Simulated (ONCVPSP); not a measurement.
# Probing ONCVPSP with odd inputs (I, ONCV)

Aim: generate and test a potential, then make single odd or senseless changes to its input and see how the program answers each.

The numbers are computed with ONCVPSP 4.0.1 (LDA (Perdew-Wang 92), scalar-relativistic, spin-unpolarised reference atom).

14 further runs of the same task are left out: 13 that didn't finish, 1 set aside as unsound or not needed.

## (1) The atom and the settings

Typed settings, in words:

```json
{
 "element": "iodine (I, Z = 53)",
 "type": "optimised norm-conserving Vanderbilt (ONCV)",
 "frozen core": "[Kr]",
 "valence charge": "17",
 "reference configuration": "4d10 5s1.75 5p5.25",
 "partial waves": "5s: rc 1.45 bohr, ncon 3, nbas 7, qcut 3.8 1/bohr, 2 projectors, debl 3.4 Ha; 5p: rc 1.90 bohr, ncon 4, nbas 8, qcut 4.3 1/bohr, 2 projectors, debl 1.5 Ha; 4d: rc 1.05 bohr, ncon 4, nbas 8, qcut 13.7 1/bohr, 2 projectors, debl 1.8 Ha",
 "local potential": "polynomial inside 0.75 bohr (lpopt 2, dvloc0 0 Ha)",
 "core correction": "Teter function, fcfact 2.5, rcfact 1.15"
}
```

## (2) The unchanged input

I.dat reads:

```
# ATOM AND REFERENCE CONFIGURATION
# atsym  z   nc   nv     iexc    psfile
  I 53.00    8    3  -001012      upf
#
#   n    l    f
    1    0    2.00
    2    0    2.00
    2    1    6.00
    3    0    2.00
    3    1    6.00
    3    2   10.00
    4    0    2.00
    4    1    6.00
    4    2   10.00
    5    0    1.75
    5    1    5.25
#
# PSEUDOPOTENTIAL AND OPTIMIZATION
# lmax
    2
#
#   l,   rc,      ep,       ncon, nbas, qcut
    0    1.45    0.00    3    7    3.80
    1    1.90    0.00    4    8    4.30
    2    1.05    0.00    4    8   13.70
#
# LOCAL POTENTIAL
# lloc, lpopt,  rc(5),   dvloc0
    4    2    0.75    0.00
#
# VANDERBILT-KLEINMAN-BYLANDER PROJECTORs
# l, nproj, debl
    0    2    3.40
    1    2    1.50
    2    2    1.80
#
# MODEL CORE CHARGE
# icmod, fcfact, rcfact
    3    2.50    1.15
#
# LOG DERIVATIVE ANALYSIS
# epsh1, epsh2, depsh
   -3.00    5.00    0.02
#
# OUTPUT GRID
# rlmax, drl
    6.00    0.01
#
# TEST CONFIGURATIONS
# ncnf
    4
# nvcnf
#   n    l    f
    3
    4    2   10.00
    5    0    2.00
    5    1    5.00
#
    3
    4    2   10.00
    5    0    2.00
    5    1    4.00
#
    3
    4    2   10.00
    5    0    2.00
    5    1    3.00
#
    3
    4    2   10.00
    5    0    2.00
    5    1    1.00
#
```

Launch:

```bash
$ oncvpsp.x < I.dat > I.out
```

What the program wrote to I.out (without the consistency checks and plot data):

```text
ONCVPSP  (Optimized Norm-Conservinng Vanderbilt PSeudopotential)
scalar-relativistic version 4.0.1

#   n    l    f        energy (Ha)
    1    0    2.00    -1.2108421E+03
    2    0    2.00    -1.8712605E+02
    2    1    6.00    -1.6804791E+02
    3    0    2.00    -3.7760044E+01
    3    1    6.00    -3.1577178E+01
    3    2   10.00    -2.2290857E+01
    4    0    2.00    -6.6333564E+00
    4    1    6.00    -4.6920527E+00
    4    2   10.00    -1.8617662E+00
    5    0    1.75    -6.5552518E-01
    5    1    5.25    -2.7094489E-01

Reference configufation results
  iterations    25
  all-electron total energy (Ha)   -7.11051610D+03

Begin loop to  construct optimized pseudo wave functions
and semi-local pseudopoentials for all angular momenta

   Wellstate for l =  0  n =  7
     eigenvalue =   2.7445
     asymptotic potential =   3.2445
     half-point radius =  3.2911

Calculating optimized projector #   1

 for l=   0

    Fraction of norm inside rc  0.216112
    Optimizing pswf for qcut=   3.80 a_B^-1,  ecut=   7.22 Ha
    Residual kinetic energy error=  3.29D-03 Ha

    Energy error per electron        Cutoff
         Ha          eV             Ha
         0.01000     0.27211        6.01
         0.00100     0.02721       13.62
         0.00010     0.00272       67.23

Calculating optimized projector #   2

 for l=   0

    Fraction of norm inside rc  0.083687
    Optimizing pswf for qcut=   3.80 a_B^-1,  ecut=   7.22 Ha
    Residual kinetic energy error=  4.16D-02 Ha

    Energy error per electron        Cutoff
         Ha          eV             Ha
         0.01000     0.27211       20.01
         0.00100     0.02721       86.94

   Wellstate for l =  1  n =  6
     eigenvalue =   1.2291
     asymptotic potential =   1.7291
     half-point radius =  3.2945

Calculating optimized projector #   1

 for l=   1

    Fraction of norm inside rc  0.293087
    Optimizing pswf for qcut=   4.31 a_B^-1,  ecut=   9.29 Ha
    Residual kinetic energy error=  4.47D-04 Ha

    Energy error per electron        Cutoff
         Ha          eV             Ha
         0.01000     0.27211        4.86
         0.00100     0.02721        8.40
         0.00010     0.00272       16.84
         0.00001     0.00027       46.85

Calculating optimized projector #   2

 for l=   1

    Fraction of norm inside rc  0.216729
    Optimizing pswf for qcut=   4.31 a_B^-1,  ecut=   9.29 Ha
    Residual kinetic energy error=  2.50D-03 Ha

    Energy error per electron        Cutoff
         Ha          eV             Ha
         0.01000     0.27211        7.08
         0.00100     0.02721       28.89
         0.00010     0.00272       71.94
         0.00001     0.00027       83.55

WARNING wellstate: negative energy specified for n= 5 l=  2
WARNING scattering state with energy  0.25000000
WARNING will be used for the first projector

   Wellstate for l =  2  n =  5
     eigenvalue =   0.2500
     asymptotic potential =   0.7500
     half-point radius =  5.1837

Calculating optimized projector #   1

 for l=   2

    Fraction of norm inside rc  0.688291
    Optimizing pswf for qcut=  13.72 a_B^-1,  ecut=  94.11 Ha
    Residual kinetic energy error=  2.14D-07 Ha

    Energy error per electron        Cutoff
         Ha          eV             Ha
         0.01000     0.27211       47.16
         0.00100     0.02721       60.09
         0.00010     0.00272       71.26
         0.00001     0.00027       80.65

Calculating optimized projector #   2

 for l=   2

    Fraction of norm inside rc  0.031255
    Optimizing pswf for qcut=  13.72 a_B^-1,  ecut=  94.11 Ha
    Residual kinetic energy error=  6.44D-08 Ha

    Energy error per electron        Cutoff
         Ha          eV             Ha
         0.01000     0.27211       33.29
         0.00100     0.02721       47.59
         0.00010     0.00272       60.87
         0.00001     0.00027       72.81

Construct Vanderbilt / Kleinmman-Bylander projectors

B matrix Hermiticity error, ll=   0
   1   2   -3.0528E-04

  Orthonormal projector coefficients  2.0246E+01  3.7373E+00

B matrix Hermiticity error, ll=   1
   1   2    1.2765E-04

  Orthonormal projector coefficients  9.7700E+00  1.3057E+00

B matrix Hermiticity error, ll=   2
   1   2    2.6955E-04

  Orthonormal projector coefficients  1.7478E+00  6.0015E-01

Model core correction analysis
  based on d2Exc/dn_idn_j

d2excae - all-electron derivatives

   -2.492332D-02   -6.851226D-03   -3.745943D-03
   -6.851075D-03   -2.160360D-02   -1.794657D-02
   -3.745901D-03   -1.794659D-02   -1.854801D-02

d2excps - pseudofunction derivatives with no core correction

   -4.186729D-02   -8.671197D-03   -4.453907D-03
   -8.671117D-03   -2.279843D-02   -1.873740D-02
   -4.453912D-03   -1.873748D-02   -1.901973D-02

rms 2nd derivative error    5.750616E-03

rmatch, rhocmatch    0.7857   21.6165

Teter function model core charge with specified parameters

d2excps - pseudofunction derivatives with core correction

   -3.615256D-02   -8.470274D-03   -4.370700D-03
   -8.470169D-03   -2.277751D-02   -1.872835D-02
   -4.370695D-03   -1.872843D-02   -1.901574D-02

rms 2nd derivative error    3.872100E-03

Pseudoatom total energy -110.049833

Diagnostic tests using Vanderbilt-Kleinman-Bylander pseudopotentials
  1 or more projectors used as specified by nproj input data

   l    rcore       rmatch      e in        delta e   norm test  slope test

   0   1.4549954   1.4991723  -0.6555252  -0.0001152   0.9999032   1.0004675
   0   1.4549954   1.4991723   2.7444748   0.0011669   1.0003239   1.0003239

   1   1.9044552   1.9622786  -0.2709449   0.0000004   1.0000544   0.9999838
   1   1.9044552   1.9622786   1.2290551   0.0000046   1.0001885   1.0001885

   2   1.0533451   1.0853269  -1.8617662   0.0000050   1.0002436   1.0003059
   2   1.0533451   1.0853269   0.2500000   0.0000644   1.0005021   1.0005021

 Testing for bound ghosts
   n   l    E NL Schr. Eq   E Basis Diag.   E Cutoff

       0                       -5.069845     87.60  WARNING - GHOST(-)
   1   0       -0.655640       -0.644429     87.60

       1                       -1.423479     82.91  WARNING - GHOST(-)
   2   1       -0.270944       -0.264117     82.91

   3   2       -1.861761       -1.860655    310.65

 Testing for highly-localized positive-energy ghosts
       l    <radius>/rc     E Basis Diag.   E Cutoff

       0        0.882807        6.859353     87.60  WARNING - GHOST(+)

Test configuration 0

   n   l     f        eae           eps        diff
   1   0  2.0000-1210.84208451
   2   0  2.0000 -187.12604638
   2   1  6.0000 -168.04790564
   3   0  2.0000  -37.76004431
   3   1  6.0000  -31.57717834
   3   2 10.0000  -22.29085715
   4   0  2.0000   -6.63335644
   4   1  6.0000   -4.69205271
   4   2 10.0000   -1.86176619   -1.86176122    4.97D-06
   5   0  1.7500   -0.65552518   -0.65564038   -1.15D-04
   5   1  5.2500   -0.27094489   -0.27094447    4.17D-07

    Total energies and differences
      AE_ref= -7.11051610D+03  AE_tst= -7.11051610D+03  dif=  0.00D+00
      PS_ref= -1.10049833D+02  PS_tst= -1.10049833D+02  dif= -1.42D-14
      PSP excitation error=  1.42D-14

Test configuration 1

   n   l     f        eae           eps        diff
   1   0  2.0000-1210.82920821
   2   0  2.0000 -187.11327374
   2   1  6.0000 -168.03520350
   3   0  2.0000  -37.74709384
   3   1  6.0000  -31.56424280
   3   2 10.0000  -22.27793100
   4   0  2.0000   -6.62070386
   4   1  6.0000   -4.67951068
   4   2 10.0000   -1.84967623   -1.84943002    2.46D-04
   5   0  2.0000   -0.64870042   -0.64879921   -9.88D-05
   5   1  5.0000   -0.26602151   -0.26603556   -1.41D-05

    Total energies and differences
      AE_ref= -7.11051610D+03  AE_tst= -7.11061200D+03  dif= -9.59D-02
      PS_ref= -1.10049833D+02  PS_tst= -1.10145766D+02  dif= -9.59D-02
      PSP excitation error=  2.94D-05

Test configuration 2

   n   l     f        eae           eps        diff
   1   0  2.0000-1211.18599300
   2   0  2.0000 -187.46823177
   2   1  6.0000 -168.39039525
   3   0  2.0000  -38.10121013
   3   1  6.0000  -31.91838225
   3   2 10.0000  -22.63207193
   4   0  2.0000   -6.97304275
   4   1  6.0000   -5.03157822
   4   2 10.0000   -2.20059026   -2.19828666    2.30D-03
   5   0  2.0000   -0.97462624   -0.97460180    2.44D-05
   5   1  4.0000   -0.57095122   -0.57091665    3.46D-05

    Total energies and differences
      AE_ref= -7.11051610D+03  AE_tst= -7.11019675D+03  dif=  3.19D-01
      PS_ref= -1.10049833D+02  PS_tst= -1.09730397D+02  dif=  3.19D-01
      PSP excitation error= -8.72D-05

Test configuration 3

   n   l     f        eae           eps        diff
   1   0  2.0000-1211.59354103
   2   0  2.0000 -187.87245793
   2   1  6.0000 -168.79503237
   3   0  2.0000  -38.50381889
   3   1  6.0000  -32.32103073
   3   2 10.0000  -23.03474048
   4   0  2.0000   -7.37213178
   4   1  6.0000   -5.43012489
   4   2 10.0000   -2.59702815   -2.59139492    5.63D-03
   5   0  2.0000   -1.33479841   -1.33444332    3.55D-04
   5   1  3.0000   -0.90861014   -0.90835418    2.56D-04

    Total energies and differences
      AE_ref= -7.11051610D+03  AE_tst= -7.10945957D+03  dif=  1.06D+00
      PS_ref= -1.10049833D+02  PS_tst= -1.08993139D+02  dif=  1.06D+00
      PSP excitation error= -1.68D-04

Test configuration 4

   n   l     f        eae           eps        diff
   1   0  2.0000-1212.53451639
   2   0  2.0000 -188.80168244
   2   1  6.0000 -169.72568084
   3   0  2.0000  -39.42702085
   3   1  6.0000  -33.24436852
   3   2 10.0000  -23.95820407
   4   0  2.0000   -8.28204751
   4   1  6.0000   -6.33797262
   4   2 10.0000   -3.49743100   -3.48096647    1.65D-02
   5   0  2.0000   -2.13078350   -2.12862224    2.16D-03
   5   1  1.0000   -1.65689841   -1.65515770    1.74D-03

    Total energies and differences
      AE_ref= -7.11051610D+03  AE_tst= -7.10690884D+03  dif=  3.61D+00
      PS_ref= -1.10049833D+02  PS_tst= -1.06443396D+02  dif=  3.61D+00
      PSP excitation error=  8.23D-04
```

Wall time 3.5 s (1 thread, shared host).

The projector energies used in the d channel were -1.862, 0.250 Ha; the program set a typed value aside.

All-electron and pseudo partial waves u(r) = r·R(r), from the program's wave files:

```tsv
r (bohr)	4d AE	4d PS	5p AE	5p PS
0.095	-0.3571	0.0122	-0.0830	0.0020
0.190	-0.6223	0.0885	0.1937	0.0079
0.285	-0.3490	0.2569	0.1647	0.0179
0.380	0.1418	0.4963	-0.0428	0.0326
0.475	0.5939	0.7508	-0.2336	0.0528
0.570	0.9097	0.9623	-0.3300	0.0796
0.665	1.0822	1.0948	-0.3294	0.1136
0.760	1.1410	1.1426	-0.2578	0.1546
0.855	1.1220	1.1217	-0.1447	0.2019
0.950	1.0553	1.0550	-0.0136	0.2542
1.045	0.9634	0.9631	0.1193	0.3104
1.140	0.8611	0.8609	0.2440	0.3693
1.235	0.7580	0.7578	0.3550	0.4296
1.330	0.6596	0.6595	0.4499	0.4894
1.425	0.5691	0.5690	0.5281	0.5463
1.520	0.4877	0.4876	0.5905	0.5973
1.615	0.4158	0.4157	0.6381	0.6401
1.710	0.3529	0.3528	0.6728	0.6731
1.805	0.2986	0.2985	0.6959	0.6959
1.900	0.2519	0.2518	0.7092	0.7092
1.995	0.2120	0.2120	0.7143	0.7142
2.090	0.1782	0.1781	0.7124	0.7124
2.185	0.1494	0.1494	0.7049	0.7049
2.280	0.1252	0.1252	0.6929	0.6928
2.375	0.1048	0.1048	0.6772	0.6771
2.470	0.0876	0.0876	0.6587	0.6586
```

Densities times 4π (e/bohr³); a dash where the program caps the true core:

```tsv
r (bohr)	pseudo valence	true core	model core
0.095	0.1687	–	52.18
0.285	8.161	–	39.34
0.475	25.1	93.64	21.99
0.665	27.38	35.14	8.774
0.855	17.75	15.53	2.302
1.045	9.325	5.415	0.3294
1.235	4.859	1.662	0.01291
1.425	2.867	0.4798	0.0006713
1.615	1.945	0.1346	0.0006072
1.805	1.417	0.03724	1.136e-07
1.995	1.051	0.01028	5.084e-05
2.185	0.7764	0.002835	4.856e-06
2.375	0.5687	0.0007845	4.155e-06
```

## (3) Transferability, from the output's test configurations

Excitation and ionisation energies from 4d10 5s1.75 5p5.25, with the error of the potential.

```tsv
valence configuration	charge	ΔE all-electron (eV)	error AE − PS (meV)
4d10 5s2 5p5	0	-2.610	+0.8
4d10 5s2 5p4	+1	8.690	-2.4
4d10 5s2 5p3	+2	28.750	-4.6
4d10 5s2 5p1	+4	98.159	+22
```

## (4) Scattering by logarithmic derivatives

Taken from the files of the generation run. The phase is arctan(r·R′/R) of the radial function R, unwrapped, with energies in Ha. A pole is an energy at which the radial function vanishes at the test radius. The pseudo phase is shifted by a multiple of π to meet the all-electron one at the reference energy. Levels narrower than the energy grid can be missing from the poles. The last column is the largest difference on the grid between −0.5 and +0.5 Ha.

```tsv
channel	radius (bohr)	reference (Ha)	poles AE	poles PS	window around the reference with phases within 0.05 rad (Ha)	largest difference near zero (rad)
s	1.47	-0.66	none	none	the whole range	0.001
p	1.93	-0.27	2.22	-1.43, 2.22	-1.3 to 4.4	0.000
d	1.07	-1.86	1.36	1.36	the whole range	0.000
```

Phases (rad) along the scan:

```tsv
E (Ha)	s AE	s PS	d AE	d PS
-2.98	1.095	1.089	-0.636	-0.636
-2.54	1.008	1.002	-0.889	-0.889
-2.10	0.882	0.877	-1.070	-1.070
-1.66	0.691	0.688	-1.199	-1.199
-1.22	0.393	0.391	-1.294	-1.294
-0.78	-0.031	-0.032	-1.366	-1.366
-0.34	-0.477	-0.478	-1.423	-1.423
0.10	-0.813	-0.814	-1.470	-1.470
0.54	-1.030	-1.031	-1.510	-1.510
0.98	-1.170	-1.171	-1.544	-1.544
1.42	-1.266	-1.266	-1.575	-1.575
1.86	-1.335	-1.335	-1.603	-1.603
2.30	-1.387	-1.387	-1.630	-1.630
2.74	-1.428	-1.427	-1.655	-1.655
3.18	-1.461	-1.461	-1.681	-1.681
3.62	-1.489	-1.490	-1.706	-1.707
4.06	-1.514	-1.516	-1.733	-1.733
4.50	-1.535	-1.540	-1.761	-1.762
4.94	-1.555	-1.564	-1.792	-1.793
```

## (5) Convergence and ghost test

Read off the output, the cutoffs (Ha) at which the residual kinetic energy of the hardest occupied pseudo-wave falls to 1 and 0.1 mHa per electron: 60 Ha and 71 Ha.

The program's own ghost test: GHOST(-) flagged for s at -138.0 eV, p at -38.7 eV; GHOST(+) flagged for s at 186.7 eV.

Cutoff (Ha) at which the first wave of each channel reaches a given error (Ha per electron):

```tsv
error	s	p	d
1.0e-02	6.0	4.9	47.2
3.2e-03	7.4	6.9	53.9
1.0e-03	13.6	8.4	60.1
3.2e-04	37.9	9.9	65.9
1.0e-04	67.2	16.8	71.3
3.2e-05	96.3	30.6	76.0
```

## (6) Odd change: nbas of l = 1 set to 11

Edit I.dat of step 2 so:

```diff
@@ -23,3 +23,3 @@
     0    1.45    0.00    3    7    3.80
-    1    1.90    0.00    4    8    4.30
+    1    1.90    0.00    4   11    4.30
     2    1.05    0.00    4    8   13.70
```

Launch:

```bash
$ oncvpsp.x < I.dat > I.out
```

Output in I.out (without the consistency checks and plot data):

```text
ONCVPSP  (Optimized Norm-Conservinng Vanderbilt PSeudopotential)
scalar-relativistic version 4.0.1 03/01/2019

While it is not required under the terms of the GNU GPL, it is
suggested that you cite D. R. Hamann, Phys. Rev. B 88, 085117 (2013)
in any publication utilizing these pseudopotentials.

test_data: must have ncon+3 <= nbas <= ncon+5, l=   1
 for nproj=2
ERROR: test_data found   1 ERROR; stopping
```

Wall time 0.01 s (1 thread, shared host).

The program refuses the input: "test_data: must have ncon+3 <= nbas <= ncon+5, l= 1". The reason: the input breaks a rule of the program on the basis size: nbas must lie between ncon + 3 and ncon + 5.

## (7) Odd change: rc of l = 0 set to 0.10 bohr

Edit I.dat of step 2 so:

```diff
@@ -22,3 +22,3 @@
 #   l,   rc,      ep,       ncon, nbas, qcut
-    0    1.45    0.00    3    7    3.80
+    0    0.10    0.00    3    7    3.80
     1    1.90    0.00    4    8    4.30
```

Launch:

```bash
$ oncvpsp.x < I.dat > I.out
```

What the program wrote to I.out (without the consistency checks and plot data):

```text
ONCVPSP  (Optimized Norm-Conservinng Vanderbilt PSeudopotential)
scalar-relativistic version 4.0.1 03/01/2019

While it is not required under the terms of the GNU GPL, it is
suggested that you cite D. R. Hamann, Phys. Rev. B 88, 085117 (2013)
in any publication utilizing these pseudopotentials.

test_data: rc < rc(lloc) for l = 0.  Not allowed.
ERROR: test_data found   1 ERROR; stopping
```

Wall time 0.01 s (1 thread, shared host).

The program refuses the input: "test_data: rc < rc(lloc) for l = 0. Not allowed.". The reason: the input breaks a rule of the program: no channel may have a smaller radius than the local channel.

## (8) How each run ended

The unchanged input:

| quantity | value |
| --- | --- |
| cutoffs for 1 and 0.1 mHa per electron, occupied waves | 60 Ha and 71 Ha |
| bound ghosts | s at -137.96 eV, p at -38.73 eV |
| GHOST(+) flags | s at 187 eV |
| largest test error (AE − PS) | +22 meV, for 4d10 5s2 5p1 |
| largest phase difference near zero energy, channels read | 0.001 rad |
| rms error of d²Exc/dn², without and with the model core | 5.75 and 3.87 mHa |
| projector energies reset by the program | d: -1.862, 0.250 Ha |

| odd change | end |
| --- | --- |
| nbas of l = 1 set to 11 | refused |
| rc of l = 0 set to 0.10 bohr | refused |

The unchanged input by itself. It has a bound ghost (s, p), a state that the atom doesn't have, and that rules the file out. The worst unpolarised test, 4d10 5s2 5p1, is off by 22 meV on 98.2 eV; by total energies transferability rates as good. Atomic tests can pass in spite of a ghost, since they solve only for the levels asked. It counts as hard, with 60 Ha needed at the looser tolerance. At the looser tolerance the 4d wave is the slowest; 5s needs 14 Ha. Near zero energy the phases of the channels with partial waves agree within 0.001 rad.

The program stopped on every changed input, at reading or during the generation.
